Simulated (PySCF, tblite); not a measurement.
# C₃H₁₀B₂S: geometry, infrared bands and NMR shifts

Wanted: the infrared bands and NMR shifts of C₃H₁₀B₂S (`CCBBSC`), by calculation.

Computed with tblite 0.8.0 and PySCF 2.14.0, with density-fitted response routines of our own, on a single molecule in the gas phase. Atoms count from 0, in the outputs and in this text.

## Step 1: The starting structure

16 atoms, charge 0, multiplicity 1; geometry from: force field or distance geometry start.

Bonds of the start (Å): C0–C1 1.50, C1–B2 1.60, B2–B3 1.64, B3–S4 1.90, S4–C5 1.83, C0–H6 1.11, C0–H7 1.13, C0–H8 1.11, C1–H9 1.09, C1–H10 1.13, B2–H11 1.17, B3–H12 1.18, C5–H13 1.12, C5–H14 1.12, C5–H15 1.13.

## Step 2: Geometry optimisation with GFN2-xTB

The job: settings as JSON, then the geometry in Å.

```
{"job": {"kind": "relax", "xc": "GFN2-xTB", "basis": "xTB"}, "charge": 0, "multiplicity": 1}
C     -2.442500     0.434200     0.438100
C     -1.975300    -0.993900     0.508900
B     -0.481900    -1.135900    -0.054800
B      0.553100     0.086000     0.320100
S      2.208700    -0.217700     1.205500
C      3.427000     0.661600     0.159500
H     -3.521400     0.439800     0.176700
H     -2.327500     0.971800     1.422800
H     -1.911000     0.958400    -0.378400
H     -2.683400    -1.617200    -0.043000
H     -1.893000    -1.323700     1.586600
H     -0.233700    -2.051700    -0.744400
H      0.240200     1.213600     0.150000
H      4.141000    -0.050100    -0.321300
H      2.911200     1.203800    -0.674000
H      3.981000     1.430000     0.771100
```

Launch:

```sh
$ OMP_NUM_THREADS=1 python probes_run.py task.json out
```

The driver reads the jobs from task.json and runs them one after another.

The log of the run:

```text
step      E/eV     max force
  0    -467.46131    1.576
  1    -467.63499    0.796
  2    -467.72041    0.784
  3    -467.77129    0.743
  4    -467.83590    0.723
  5    -467.88037    0.723
  6    -467.92639    0.511
  7    -467.96546    0.443
  8    -468.00281    0.512
  9    -468.03559    0.463
 10    -468.06818    0.426
 11    -468.09909    0.391
 12    -468.12707    0.336
 13    -468.14735    0.313
 14    -468.16177    0.300
 15    -468.17351    0.262
 16    -468.18362    0.240
 17    -468.19316    0.233
 18    -468.20145    0.239
 19    -468.20858    0.238
 20    -468.21638    0.276
 21    -468.22652    0.287
 22    -468.23834    0.279
 23    -468.24891    0.221
 24    -468.25649    0.206
 25    -468.26348    0.212
 26    -468.27215    0.312
 27    -468.28165    0.352
 28    -468.28986    0.250
 29    -468.29598    0.167
 30    -468.30095    0.270
 31    -468.30648    0.335
 32    -468.31292    0.341
 33    -468.31903    0.246
 34    -468.32408    0.147
 35    -468.32955    0.227
 36    -468.33658    0.304
 37    -468.34457    0.301
 38    -468.35130    0.210
 39    -468.35649    0.181
 40    -468.36082    0.171
 41    -468.36783    0.251
 42    -468.37692    0.267
 43    -468.38286    0.215
 44    -468.38797    0.157
 45    -468.39225    0.159
 46    -468.39626    0.126
 47    -468.39926    0.140
 48    -468.40132    0.100
 49    -468.40349    0.162
 50    -468.40585    0.137
 51    -468.40853    0.085
 52    -468.40918    0.082
 53    -468.41067    0.085
 54    -468.41302    0.133
 55    -468.41631    0.136
 56    -468.42004    0.135
 57    -468.42351    0.145
 58    -468.42774    0.165
 59    -468.43360    0.227
 60    -468.43918    0.250
 61    -468.44310    0.179
 62    -468.44646    0.129
 63    -468.44841    0.104
 64    -468.44977    0.099
 65    -468.45224    0.133
 66    -468.45435    0.125
 67    -468.45595    0.110
 68    -468.45699    0.111
 69    -468.45804    0.096
 70    -468.45917    0.085
 71    -468.46027    0.095
 72    -468.46133    0.084
 73    -468.46255    0.097
 74    -468.46364    0.102
 75    -468.46469    0.085
 76    -468.46553    0.104
 77    -468.46620    0.079
 78    -468.46687    0.079
 79    -468.46743    0.049
 80    -468.46773    0.044
 81    -468.46791    0.038
 82    -468.46808    0.034
 83    -468.46836    0.036
 84    -468.46868    0.037
 85    -468.46896    0.046
 86    -468.46916    0.047
 87    -468.46935    0.042
 88    -468.46957    0.034
 89    -468.46983    0.043
 90    -468.47011    0.057
 91    -468.47042    0.069
 92    -468.47086    0.074
 93    -468.47162    0.073
 94    -468.47282    0.080
 95    -468.47403    0.070
 96    -468.47474    0.058
 97    -468.47517    0.077
 98    -468.47565    0.088
 99    -468.47608    0.067
100    -468.47662    0.035
101    -468.47675    0.031
102    -468.47694    0.027
103    -468.47711    0.029
104    -468.47731    0.036
105    -468.47745    0.037
106    -468.47760    0.032
107    -468.47784    0.040
108    -468.47828    0.046
109    -468.47901    0.062
110    -468.47983    0.067
111    -468.48040    0.082
112    -468.48078    0.090
113    -468.48155    0.075
114    -468.48261    0.061
115    -468.48471    0.061
116    -468.48562    0.061
117    -468.48605    0.036
118    -468.48627    0.029
119    -468.48639    0.025
120    -468.48650    0.025
121    -468.48663    0.031
122    -468.48674    0.023
123    -468.48683    0.026
124    -468.48693    0.022
125    -468.48701    0.018
126    -468.48706    0.014
127    -468.48709    0.016
128    -468.48712    0.016
129    -468.48715    0.012
130    -468.48719    0.017
131    -468.48724    0.022
132    -468.48730    0.026
133    -468.48741    0.033
134    -468.48759    0.031
135    -468.48790    0.038
136    -468.48820    0.039
137    -468.48847    0.037
138    -468.48861    0.034
139    -468.48866    0.054
140    -468.48886    0.033
141    -468.48895    0.019
142    -468.48904    0.017
143    -468.48911    0.018
144    -468.48921    0.024
145    -468.48927    0.027
146    -468.48932    0.021
147    -468.48937    0.024
148    -468.48942    0.018
149    -468.48947    0.018
150    -468.48952    0.015
151    -468.48957    0.013
152    -468.48960    0.011
153    -468.48961    0.008
```

Relaxation path: (not every step is listed)

```tsv
step	energy from step 0 (eV)	largest force (eV/Å)
0	0.0000	1.5765
1	-0.1737	0.7963
2	-0.2591	0.7841
3	-0.3100	0.7431
4	-0.3746	0.7233
5	-0.4191	0.7230
6	-0.4651	0.5110
7	-0.5041	0.4429
8	-0.5415	0.5121
22	-0.7770	0.2786
36	-0.8753	0.3044
50	-0.9445	0.1366
64	-0.9885	0.0988
78	-1.0056	0.0786
92	-1.0095	0.0741
106	-1.0163	0.0318
120	-1.0252	0.0247
134	-1.0263	0.0313
148	-1.0281	0.0180
149	-1.0282	0.0178
150	-1.0282	0.0151
151	-1.0283	0.0128
152	-1.0283	0.0106
153	-1.0283	0.0076
```

Close pairs (by a distance rule), those that changed most:

```tsv
bond	before (Å)	after (Å)	change (Å)
B3–S4	1.902	1.769	-0.133
C5–H15	1.128	1.085	-0.043
C0–H7	1.128	1.088	-0.040
C5–H14	1.120	1.085	-0.035
C1–H10	1.130	1.095	-0.035
C5–H13	1.117	1.085	-0.032
C0–C1	1.504	1.529	+0.025
C0–H6	1.110	1.089	-0.021
```

The end geometry stands in the next job.

## Step 3: Harmonic vibrations with GFN2-xTB

The job: settings as JSON, then the geometry in Å.

```
{"job": {"kind": "ir", "xc": "GFN2-xTB", "basis": "xTB"}, "charge": 0, "multiplicity": 1}
C     -2.145056     0.552016     0.653441
C     -1.983706    -0.940912     0.364230
B     -0.540414    -1.443701    -0.046688
B      0.759261    -0.456553    -0.220673
S      1.815696    -0.039664     1.135390
C      3.077479     1.058380     0.383532
H     -3.168091     0.788149     0.943203
H     -1.484212     0.855092     1.462407
H     -1.896230     1.141212    -0.226822
H     -2.692477    -1.228669    -0.419281
H     -2.301841    -1.504625     1.247471
H     -0.475214    -2.601840    -0.254261
H      1.062857     0.026918    -1.249579
H      3.609834     0.518378    -0.392285
H      2.591928     1.936170    -0.029691
H      3.762588     1.348592     1.173161
```

The log of the run:

```text
mode    cm-1     km/mol
  1      41.5      1.57
  2      59.2      2.57
  3      60.3      1.10
  4      92.1      1.11
  5     163.2      0.35
  6     209.0      0.45
  7     246.1      0.36
  8     265.7      1.30
  9     427.5      1.49
 10     575.7      2.81
 11     623.5     37.60
 12     688.6     63.91
 13     713.8     15.07
 14     760.4     50.16
 15     825.2     12.46
 16     891.2     19.84
 17     933.7      0.27
 18     947.2      7.73
 19     961.8     10.17
 20     990.6     27.36
 21    1025.4     27.75
 22    1105.0      9.66
 23    1125.5     17.66
 24    1232.2      1.76
 25    1301.7      0.71
 26    1313.6      2.53
 27    1415.6      0.36
 28    1450.4     17.35
 29    1451.1      2.10
 30    1458.3      5.58
 31    1511.7      2.58
 32    1512.7      3.68
 33    2567.7    143.61
 34    2576.9     92.85
 35    2927.8     31.34
 36    2952.2     32.94
 37    3012.7     64.95
 38    3028.7     46.10
 39    3036.5     27.74
 40    3041.4      5.09
 41    3049.4      9.23
 42    3059.8      5.74
```

The strongest bands and the atoms that carry them (share of the mass-weighted mode):

```tsv
cm⁻¹	km/mol	atoms
624	37.6	B3 22 %, H12 18 %, B2 17 %, S4 10 %
689	63.9	H12 36 %, B3 23 %, B2 12 %
760	50.2	B2 29 %, B3 26 %, H11 17 %
2568	143.6	H11 90 %
2577	92.8	H12 90 %
2952	32.9	H10 49 %, H9 46 %
3013	65.0	H6 88 %
3029	46.1	H8 78 %, H7 12 %
```

## Step 4: NMR shieldings: PBE0/pcSseg-1

Same as in step 3 but for these lines:

```diff
@@ -1,2 +1,2 @@
-{"job": {"kind": "ir", "xc": "GFN2-xTB", "basis": "xTB"}, "charge": 0, "multiplicity": 1}
+{"job": {"kind": "nmr", "xc": "PBE0", "basis": "pcSseg-1"}, "charge": 0, "multiplicity": 1}
 C     -2.145056     0.552016     0.653441
```

Method: GIAO PBE0/pcSseg-1 NMR shielding, non-relativistic, gas phase.

The log of the run:

```text
coarse grid: 13256 points
cycle   1  E = -567.7433023852  dE =  3.036e-01  |g| = 3.696e-01  |ddm| = 3.435e+00
cycle   2  E = -567.7416555511  dE =  1.647e-03  |g| = 3.927e-01  |ddm| = 7.601e-01
cycle   3  E = -567.7837418907  dE = -4.209e-02  |g| = 4.067e-02  |ddm| = 3.971e-01
cycle   4  E = -567.7841330420  dE = -3.912e-04  |g| = 1.681e-02  |ddm| = 7.065e-02
cycle   5  E = -567.7842027837  dE = -6.974e-05  |g| = 4.384e-03  |ddm| = 2.399e-02
cycle   6  E = -567.7842078307  dE = -5.047e-06  |g| = 1.637e-03  |ddm| = 6.829e-03
final grid: 121512 points
cycle   7  E = -567.8190566061  dE = -3.504e-05  |g| = 9.304e-03  |ddm| = 2.732e-02
cycle   8  E = -567.8190457185  dE =  1.089e-05  |g| = 1.137e-02  |ddm| = 1.695e-02
cycle   9  E = -567.8190787610  dE = -3.304e-05  |g| = 5.091e-04  |ddm| = 9.871e-03
cycle  10  E = -567.8190788370  dE = -7.597e-08  |g| = 1.660e-04  |ddm| = 1.040e-03
cycle  11  E = -567.8190788437  dE = -6.754e-09  |g| = 4.476e-05  |ddm| = 2.284e-04
cycle  12  E = -567.8190788442  dE = -5.039e-10  |g| = 1.273e-05  |ddm| = 5.120e-05
converged SCF energy = -567.8190788442

GIAO shielding tensors (ppm)
atom      isotropic    diamagn.    paramagn.     s11        s22        s33       span
  0 C      171.623     248.230     -76.607    159.599    172.487    182.783     23.183
  1 C      155.275     250.514     -95.240    126.341    158.871    180.613     54.272
  2 B       -5.867     190.851    -196.718   -109.143    -28.211    119.752    228.896
  3 B       18.293     199.094    -180.801    -66.101     -3.366    124.347    190.448
  4 S      422.018    1059.783    -637.765    157.846    514.880    593.328    435.481
  5 C      161.329     250.841     -89.512    138.580    155.752    189.655     51.075
  6 H       30.517      28.715       1.802     25.647     28.691     37.212     11.565
  7 H       30.216      31.790      -1.574     26.304     29.066     35.277      8.974
  8 H       30.697      31.877      -1.180     27.550     28.786     35.756      8.206
  9 H       29.885      29.374       0.511     24.992     29.024     35.640     10.648
 10 H       29.996      29.350       0.645     25.463     28.875     35.649     10.187
 11 H       22.258      29.799      -7.541     12.807     25.789     28.178     15.372
 12 H       22.956      32.404      -9.448     14.149     26.906     27.813     13.664
 13 H       29.138      29.274      -0.136     24.437     27.391     35.585     11.148
 14 H       29.115      30.844      -1.730     24.257     27.949     35.138     10.880
 15 H       29.593      28.473       1.120     24.650     27.271     36.858     12.208
```

Wall time 35 s (1 thread of Arm Neoverse N1, shared host); peak memory 0.72 GiB.

Shifts follow as δ = σ(reference) − σ, with reference shieldings (ppm) from runs at the same level and on the same kind of geometry: ¹H TMS 31.72, ¹³C TMS 186.9, ¹¹B BF3·OEt2 100.1, ³³S CS2 504. The references are single molecules in the gas phase. Atoms listed in one row are averaged.

```tsv
atoms	environment	σ (ppm)	δ (ppm)	δ scaled to CDCl3
C1	sp3 CH2 bonded to B	155.3	31.7	29.0
C5	methyl carbon bonded to S	161.3	25.6	18.7
C0	methyl carbon	171.6	15.3	13.0
H11	hydrogen on a boron bonded to C, B	22.26	9.46	–
H12	hydrogen on a boron bonded to B, S	22.96	8.76	–
H13, H14, H15	hydrogen on a methyl carbon bonded to S	29.28	2.44	2.40
H9, H10	hydrogen on an sp3 CH2 bonded to B	29.94	1.78	1.78
H6, H7, H8	hydrogen on a methyl carbon	30.48	1.24	1.27
B2	boron bonded to C, B, H	-5.9	105.9	–
B3	boron bonded to B, S, H	18.3	81.8	–
S4	sulfur bonded to C, B	422	82	–
```

The scaled column applies a straight-line fit of computed shieldings to shifts measured in CDCl3, with any fitted terms for Cl, Br or S neighbours (root-mean-square error 0.16 ppm for H, 1.9 ppm for C).

Charges from the same density, by scheme (e):

```tsv
atoms	Mulliken	IAO	Hirshfeld	ESP fit
C0	-0.27	-0.41	-0.12	-0.16
C1	-0.50	-0.38	-0.13	0.10
B2	0.22	0.08	0.11	0.14
B3	-0.11	-0.21	0.02	0.10
S4	-0.14	0.16	0.00	-0.17
C5	-0.38	-0.50	-0.11	-0.36
```

Mayer bond orders: C0–C1 1.06, C1–B2 1.00, B2–B3 1.04, B3–S4 1.32, S4–C5 0.98.

## Step 5: What came out

```
                                                              quantity                             value
                             strongest single infrared mode (GFN2-xTB)             2568 cm⁻¹, 144 km/mol
                                          zero-point energy (GFN2-xTB)                     79.5 kcal/mol
                                ¹³C shifts against TMS (PBE0/pcSseg-1)              31.7, 25.6, 15.3 ppm
¹H shifts against TMS (PBE0/pcSseg-1, means over atoms taken as alike)  9.46, 8.76, 2.44, 1.78, 1.24 ppm
                           ¹¹B shifts against BF3·OEt2 (PBE0/pcSseg-1)                   105.9, 81.8 ppm
                                ³³S shifts against CS2 (PBE0/pcSseg-1)                            82 ppm
```

What this shows: Relaxing lowered the energy by 1.028 eV in 153 steps; the close pair that moved most is B3–S4, from 1.902 to 1.769 Å. All 42 modes are real, so the xTB geometry is a minimum. The strongest single mode, at 2568 cm⁻¹, moves mainly H11. Unscaled tight-binding wavenumbers are off by several per cent, some by more. Its intensities can rank the bands wrongly. At PBE0/pcSseg-1: Shielding is most anisotropic at S4 (span 435 ppm, paramagnetic term -638 ppm).
